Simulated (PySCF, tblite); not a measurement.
# C₁₂H₉B: vibronic structure

Wanted: vibronic structure for C₁₂H₉B (`B1c2ccccc2-c2ccccc21`).

Computed with tblite 0.8.0 and PySCF 2.14.0 and routines of our own; the level stands in each step. Atoms count from 0.

## Step 1: The system as given

22 atoms, charge 0, multiplicity 1; geometry from: force field or distance geometry start.

## Step 2: Geometry optimisation with GFN2-xTB

The job: settings as JSON, then the geometry in Å.

```
{"job": {"kind": "relax", "xc": "GFN2-xTB", "basis": "xTB"}, "charge": 0, "multiplicity": 1}
B      0.096500    -1.878600    -0.496600
C     -1.168900    -0.979900    -0.237600
C     -2.508700    -1.317500    -0.273900
C     -3.461600    -0.306100     0.002200
C     -3.040400     0.987700     0.348100
C     -1.676200     1.303600     0.383200
C     -0.745800     0.300900     0.093000
C      0.720100     0.376700     0.080500
C      1.544500     1.464300     0.341900
C      2.926500     1.291800     0.261400
C      3.469800     0.037100    -0.088200
C      2.624800    -1.055400    -0.347700
C      1.244900    -0.860300    -0.251700
H      0.145900    -3.017300    -0.798900
H     -2.840400    -2.307900    -0.529300
H     -4.520100    -0.544400    -0.008900
H     -3.773000     1.756100     0.564200
H     -1.348700     2.299500     0.639200
H      1.122600     2.433700     0.610600
H      3.595300     2.128900     0.463800
H      4.542900    -0.078300    -0.144000
H      3.039500    -2.015100    -0.612300
```

On the command line:

```bash
$ OMP_NUM_THREADS=1 python excited_run.py task.json out
```

This one command runs all jobs of the session in turn.

What it wrote:

```text
step      E/eV     max force
  0    -856.61136    1.840
  1    -856.70881    0.747
  2    -856.72806    0.247
  3    -856.73593    0.177
  4    -856.74035    0.159
  5    -856.74227    0.087
  6    -856.74307    0.074
  7    -856.74360    0.058
  8    -856.74426    0.057
  9    -856.74500    0.073
 10    -856.74567    0.056
 11    -856.74613    0.047
 12    -856.74647    0.045
 13    -856.74678    0.044
 14    -856.74709    0.043
 15    -856.74740    0.038
 16    -856.74772    0.037
 17    -856.74804    0.043
 18    -856.74826    0.036
 19    -856.74840    0.022
 20    -856.74849    0.025
 21    -856.74859    0.023
 22    -856.74869    0.019
 23    -856.74874    0.016
 24    -856.74876    0.010
```

Step by step:

```
step  energy from step 0 (eV)  largest force (eV/Å)
   0                   0.0000                1.8403
   1                  -0.0974                0.7473
   2                  -0.1167                0.2469
   3                  -0.1246                0.1772
   4                  -0.1290                0.1589
   5                  -0.1309                0.0875
   6                  -0.1317                0.0741
   7                  -0.1322                0.0581
   8                  -0.1329                0.0569
   9                  -0.1336                0.0726
  10                  -0.1343                0.0564
  11                  -0.1348                0.0471
  12                  -0.1351                0.0453
  13                  -0.1354                0.0443
  14                  -0.1357                0.0425
  15                  -0.1360                0.0385
  16                  -0.1364                0.0372
  17                  -0.1367                0.0430
  18                  -0.1369                0.0360
  19                  -0.1370                0.0223
  20                  -0.1371                0.0251
  21                  -0.1372                0.0232
  22                  -0.1373                0.0188
  23                  -0.1374                0.0164
  24                  -0.1374                0.0102
```

Close pairs (by a distance rule), those that changed most:

```
   bond  before (Å)  after (Å)  change (Å)
 C7–C12       1.384      1.415      +0.031
 C9–C10       1.411      1.382      -0.029
  C1–C6       1.389      1.415      +0.027
  C2–C3       1.417      1.392      -0.025
  C3–C4       1.404      1.382      -0.021
  C5–C6       1.398      1.379      -0.020
  B0–C1       1.574      1.558      -0.015
C10–C11       1.405      1.392      -0.014
```

The end geometry stands in the next job.

## Step 3: Infrared spectrum with GFN2-xTB

The job: settings as JSON, then the geometry in Å.

```
{"job": {"kind": "ir", "xc": "GFN2-xTB", "basis": "xTB"}, "charge": 0, "multiplicity": 1}
B      0.088634    -1.896535    -0.502285
C     -1.173926    -1.022539    -0.236581
C     -2.532104    -1.291632    -0.270496
C     -3.451333    -0.287770     0.018661
C     -3.017869     0.984839     0.340841
C     -1.658259     1.282524     0.381326
C     -0.749346     0.286429     0.094404
C      0.717884     0.360651     0.073767
C      1.528926     1.444017     0.336969
C      2.910138     1.285880     0.258759
C      3.461254     0.063378    -0.076889
C      2.640620    -1.028547    -0.342783
C      1.263472    -0.898708    -0.272036
H      0.140662    -3.022513    -0.800182
H     -2.881301    -2.283647    -0.521863
H     -4.509887    -0.503453    -0.008813
H     -3.739414     1.757831     0.564844
H     -1.331436     2.281119     0.633646
H      1.109667     2.404162     0.601218
H      3.556170     2.128006     0.463346
H      4.535241    -0.043800    -0.132237
H      3.081797    -1.980308    -0.604465
```

What it wrote:

```text
mode    cm-1     km/mol
  1      88.0      0.40
  2     101.6      0.01
  3     201.1      0.29
  4     211.6      0.10
  5     243.4      0.00
  6     365.1      0.27
  7     394.1      0.00
  8     402.4      0.05
  9     418.6      1.27
 10     461.6      0.12
 11     517.5      3.03
 12     526.1      0.01
 13     587.2      1.95
 14     590.6      0.88
 15     644.0     31.85
 16     702.1      0.00
 17     715.8    106.70
 18     743.2      0.36
 19     772.3      0.03
 20     779.0      2.83
 21     783.1      0.02
 22     820.6      8.15
 23     879.7      0.07
 24     880.4      0.64
 25     914.2      0.16
 26     914.4      0.02
 27     926.9      0.00
 28     928.7      0.02
 29     947.1     16.24
 30    1017.2     21.66
 31    1077.8      3.49
 32    1084.6      3.43
 33    1087.7     12.09
 34    1119.8     33.83
 35    1169.4     22.86
 36    1173.5     11.87
 37    1187.2      3.06
 38    1193.1     16.51
 39    1232.3      2.39
 40    1259.3     21.03
 41    1267.0      0.33
 42    1299.4      6.73
 43    1367.0      0.63
 44    1411.4      2.36
 45    1431.8      4.85
 46    1445.5     14.22
 47    1461.6      6.49
 48    1574.5      4.07
 49    1576.1     26.59
 50    1591.2      7.20
 51    1593.6     54.20
 52    2682.0    170.30
 53    3064.2      3.66
 54    3064.7      8.10
 55    3067.3      6.46
 56    3069.0     32.69
 57    3074.7     33.51
 58    3077.2    119.37
 59    3083.7    148.66
 60    3085.2     27.39
```

The strongest bands and the atoms that carry them (share of the mass-weighted mode):

```
cm⁻¹  km/mol                                   atoms
 716   106.7    H13 18 %, B0 17 %, C1 11 %, C12 11 %
1120    33.8                       C1 13 %, C12 13 %
1594    54.2      C5 14 %, C6 14 %, C8 14 %, C7 13 %
2682   170.3                                H13 91 %
3069    32.7  H21 24 %, H19 24 %, H18 15 %, H16 14 %
3075    33.5            H17 22 %, H18 16 %, H15 15 %
3077   119.4  H18 28 %, H17 21 %, H20 15 %, H15 11 %
3084   148.7  H20 20 %, H19 20 %, H15 18 %, H16 15 %
```

## Step 4: Vibronic structure: TDA PBE/6-31G*

The job, as its differences from that of step 3:

```diff
@@ -1,2 +1,2 @@
-{"job": {"kind": "ir", "xc": "GFN2-xTB", "basis": "xTB"}, "charge": 0, "multiplicity": 1}
+{"job": {"kind": "vib", "xc": "PBE", "basis": "6-31G*", "tda": true}, "charge": 0, "multiplicity": 1}
 B      0.088634    -1.896535    -0.502285
```

Level: TDA PBE/6-31G* vertical-gradient vibronic structure (displaced harmonic oscillators, Condon), gas phase.

What it wrote:

```text
final grid: 89592 points
cycle   1  E = -486.7741404121  dE =  2.010e+00  |g| = 6.327e-01  |ddm| = 5.574e+00
cycle   2  E = -486.6857059233  dE =  8.843e-02  |g| = 8.454e-01  |ddm| = 2.064e+00
cycle   3  E = -486.8794809511  dE = -1.938e-01  |g| = 2.425e-01  |ddm| = 1.467e+00
cycle   4  E = -486.8944624930  dE = -1.498e-02  |g| = 8.954e-02  |ddm| = 3.649e-01
cycle   5  E = -486.8967329810  dE = -2.270e-03  |g| = 2.199e-02  |ddm| = 1.272e-01
cycle   6  E = -486.8968458996  dE = -1.129e-04  |g| = 1.196e-02  |ddm| = 3.979e-02
cycle   7  E = -486.8968821373  dE = -3.624e-05  |g| = 4.682e-03  |ddm| = 1.899e-02
cycle   8  E = -486.8968890363  dE = -6.899e-06  |g| = 9.176e-04  |ddm| = 6.147e-03
cycle   9  E = -486.8968892431  dE = -2.067e-07  |g| = 2.825e-04  |ddm| = 1.313e-03
cycle  10  E = -486.8968892654  dE = -2.232e-08  |g| = 2.413e-05  |ddm| = 3.408e-04
cycle  11  E = -486.8968892654  dE = -7.390e-11  |g| = 1.953e-05  |ddm| = 4.538e-05
converged SCF energy = -486.8968892654

Singlet excitations (eV, f): 2.541 (0.0013)  3.517 (0.0506)  4.122 (0.0075)  4.125 (0.0001)  4.451 (0.0300)  4.470 (0.0000)

State S1  2.5409 eV  f = 0.00128  H->L 0.98
  relaxed dipole 3.314 D, largest gradient of the excitation energy 0.0465 Eh/bohr
  mode    cm-1        S   lambda/meV  Raman
   47   1461.6    0.4046      73.3   1.000
   13    587.2    0.3827      27.9   0.153
    4    211.6    0.9883      25.9   0.051
    8    402.4    0.4919      24.5   0.092
   45   1431.8    0.1011      17.9   0.240
   48   1574.5    0.0862      16.8   0.247
   36   1173.5    0.0983      14.3   0.157
   18    743.2    0.1543      14.2   0.099
   22    820.6    0.0998      10.2   0.078
   41   1267.0    0.0312       4.9   0.058
   43   1367.0    0.0225       3.8   0.049
   39   1232.3    0.0226       3.4   0.040
  reorganisation energy 0.2394 eV, total S 2.896, 0-0 2.3015 eV
  absorption maximum 2.506 eV, width 0.424 eV

State S2  3.5170 eV  f = 0.05056  H-1->L 0.76, H->L+1 0.21
  relaxed dipole 2.187 D, largest gradient of the excitation energy 0.0346 Eh/bohr
  mode    cm-1        S   lambda/meV  Raman
   47   1461.6    0.1390      25.2   1.000
   22    820.6    0.1333      13.6   0.302
   43   1367.0    0.0580       9.8   0.365
   13    587.2    0.1117       8.1   0.130
   39   1232.3    0.0427       6.5   0.218
   41   1267.0    0.0324       5.1   0.175
   50   1591.2    0.0233       4.6   0.199
   45   1431.8    0.0225       4.0   0.155
   48   1574.5    0.0150       2.9   0.125
   36   1173.5    0.0126       1.8   0.058
   33   1087.7    0.0106       1.4   0.042
   32   1084.6    0.0071       0.9   0.028
  reorganisation energy 0.0852 eV, total S 0.626, 0-0 3.4318 eV
  absorption maximum 3.432 eV, width 0.038 eV

State S5  4.4511 eV  f = 0.02996  H-4->L 0.67, H->L+2 0.25
  relaxed dipole 2.362 D, largest gradient of the excitation energy 0.0308 Eh/bohr
  mode    cm-1        S   lambda/meV  Raman
   50   1591.2    0.1434      28.3   1.000
   18    743.2    0.2239      20.6   0.341
   47   1461.6    0.0901      16.3   0.530
   32   1084.6    0.0766      10.3   0.248
   22    820.6    0.0923       9.4   0.171
   48   1574.5    0.0222       4.3   0.152
   43   1367.0    0.0236       4.0   0.122
   33   1087.7    0.0295       4.0   0.096
   36   1173.5    0.0235       3.4   0.089
   39   1232.3    0.0220       3.4   0.092
   13    587.2    0.0430       3.1   0.041
   37   1187.2    0.0209       3.1   0.081
  reorganisation energy 0.1183 eV, total S 0.959, 0-0 4.3328 eV
  absorption maximum 4.333 eV, width 0.044 eV

State T1  2.1093 eV  f = 0.00000  H->L 0.98
  relaxed dipole 2.763 D, largest gradient of the excitation energy 0.0483 Eh/bohr
  mode    cm-1        S   lambda/meV  Raman
   47   1461.6    0.5846     105.9   1.000
   45   1431.8    0.1847      32.8   0.303
    8    402.4    0.5761      28.7   0.075
   48   1574.5    0.0996      19.4   0.198
   13    587.2    0.2317      16.9   0.064
   36   1173.5    0.1090      15.9   0.120
   18    743.2    0.1657      15.3   0.073
    4    211.6    0.4646      12.2   0.017
   43   1367.0    0.0682      11.6   0.102
   22    820.6    0.0779       7.9   0.042
   39   1232.3    0.0151       2.3   0.018
   41   1267.0    0.0130       2.0   0.017
  reorganisation energy 0.2729 eV, total S 2.602, 0-0 1.8365 eV
  absorption maximum 2.026 eV, width 0.462 eV
```

It took 1.9 min on 1 thread of Intel Xeon Platinum 8488C, shared host; peak memory 1.3 GiB.

## Step 5: Results

| quantity | value |
| --- | --- |
| strongest single infrared mode (GFN2-xTB) | 2682 cm⁻¹, 170 km/mol |
| zero-point energy (GFN2-xTB) | 104.9 kcal/mol |
| S1: vertical, reorganisation, 0-0, total S (step 4, TDA PBE/6-31G*, modes from GFN2-xTB) | 2.54, 0.24, 2.30 eV; 2.9 |
| S2: vertical, reorganisation, 0-0, total S (step 4, TDA PBE/6-31G*, modes from GFN2-xTB) | 3.52, 0.09, 3.43 eV; 0.6 |
| S5: vertical, reorganisation, 0-0, total S (step 4, TDA PBE/6-31G*, modes from GFN2-xTB) | 4.45, 0.12, 4.33 eV; 1.0 |

In words: No mode is imaginary among the 60: a minimum at this level. The strongest single mode, at 2682 cm⁻¹, moves mainly H13. Unscaled tight-binding wavenumbers are off by several per cent, some by more. Its intensities can rank the bands wrongly. Some states lie very close; unless symmetry makes them partners, their order is unsure. The vibronic model keeps the ground-state modes (from xTB) and shifts them along the gradient alone, so it can miss much of the relaxation that a full optimisation finds.
